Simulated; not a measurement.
# Co3Re: one candidate structure

Aim: relax Co3Re from this start, Cu3Au (L1_2) type (Pm-3m, No. 221), and see where it ends.

Method: DFT PBE, scalar-relativistic, plane waves, PAW.

1 further run of the same task is left out (it didn't finish).

### Step 1. The system as given

Symmetry: Pm-3m, No. 221, cubic system. Conventional cell: a = 3.515 Å, b = 3.515 Å, c = 3.515 Å, α = 90.00°, β = 90.00°, γ = 90.00°. Co (site symmetry 4/mmm) is surrounded by 8 Co at 2.49 Å and 4 Re at 2.49 Å. Re (site symmetry m-3m) has 12 Co at 2.49 Å as nearest neighbours.

As a file:

```
CELL_PARAMETERS angstrom
3.51536 0.00000 0.00000
0.00000 3.51536 0.00000
0.00000 0.00000 3.51536
ATOMIC_POSITIONS crystal
Co 0.00000 0.50000 0.50000
Co 0.50000 0.00000 0.50000
Co 0.50000 0.50000 0.00000
Re 0.00000 0.00000 0.00000
```

### Step 2. A first look at the start

The input, input.yaml:

```yaml
crystal:
  lattice:
    - [3.5153622578, 0.0, 0.0]
    - [0.0, 3.5153622578, 0.0]
    - [0.0, 0.0, 3.5153622578]
  atoms:
    - { symbol: Co, position: [0.0, 0.5, 0.5], spin: 3.0 }
    - { symbol: Co, position: [0.5, 0.0, 0.5], spin: 3.0 }
    - { symbol: Co, position: [0.5, 0.5, 0.0], spin: 3.0 }
    - { symbol: Re, position: [0.0, 0.0, 0.0] }
basis:
  ecutwfc: 420
kpoints:
  mp_grid: { grid: [6, 6, 6] }
hamiltonian:
  xc: pbe
scf:
  occupations: { method: gaussian, width: 0.1 }
  lower_state_search: "off"
output:
  forces: true
  stress: true
  eigenvalues: true
  populations: true
magnetization:
  spin_polarized: true
```

Command:

```bash
dft run input.yaml --threads 1 --pin off --max-ram 2560MiB --backend cpu --events-out ev --progress --plain --runs-dir out
```

What it wrote, shortened:

```text
[...]
SCF converged after 18 iterations
Magnetization: 0.8817 μB (33.4408 up, 32.5592 down)
Absolute magnetization: 0.9769 μB (∫|ρ↑−ρ↓|, with the PAW one-centre terms)
Spin contamination: 0.0139 ħ² per cell (⟨S²⟩ above its minimum at these occupations)
Per-site moments (μB) at R_I (Å): [(0.2793655327037698, 1.0253663024622734), (0.2793655327037692, 1.0253663024622734), (0.2793655327037701, 1.0253663024622734), (0.08022655607250585, 1.0253663024622734)]
Free energy (F): -26246.100591 eV
[...]
E sigma→0 (E₀):  -26246.086221 eV
Entropy (-TS):   -0.028741 eV (-7.185 meV/atom)
Fermi energy:    22.797436 eV
[...]
--- Forces (eV/Å), atoms counted from 1 ---
  atom   1  Co     0.00000000    -0.00000000     0.00000000
  atom   2  Co     0.00000000    -0.00000000     0.00000000
  atom   3  Co     0.00000000     0.00000000     0.00000000
  atom   4  Re    -0.00000000     0.00000000     0.00000000
[...]
--- Stress (GPa, compression-positive) ---
       16.588741      -0.000000       0.000000
        0.000000      16.588741       0.000000
        0.000000       0.000000      16.588741
  P = ⅓ Tr σ = 16.5887 GPa (165.887 kbar)
--- Band table (eV; the first three rows and the last of 40) ---
[...]
--- Löwdin populations: 4 sites ---
  site symbol       q [e]    m [muB]
     0     Co     16.7551     0.2739
     1     Co     16.7551     0.2739
     2     Co     16.7551     0.2739
     3     Re     14.9345     0.0969
  spilling = 0.012123 (of n_electrons = 66.000000)
```

Wall time 10 s (1 thread of Arm Neoverse V1, shared host); peak memory 0.34 GiB.

Per atom:

```
atom  moment in the atom's sphere (μB)  Löwdin electrons
 Co1                              0.28             16.76
 Co2                              0.28             16.76
 Co3                              0.28             16.76
 Re4                              0.08             14.93
```

The Löwdin counts miss 0.80 of the 66 electrons, which the atomic orbitals do not span, so they are no charges.

From the probe: pressure 16.6 GPa, largest force 0.00 eV/Å, gap on this mesh none (metal). Stress or forces are large, so a loose relaxation on a coarse mesh comes first.

(Continued in part 2 of 3.)
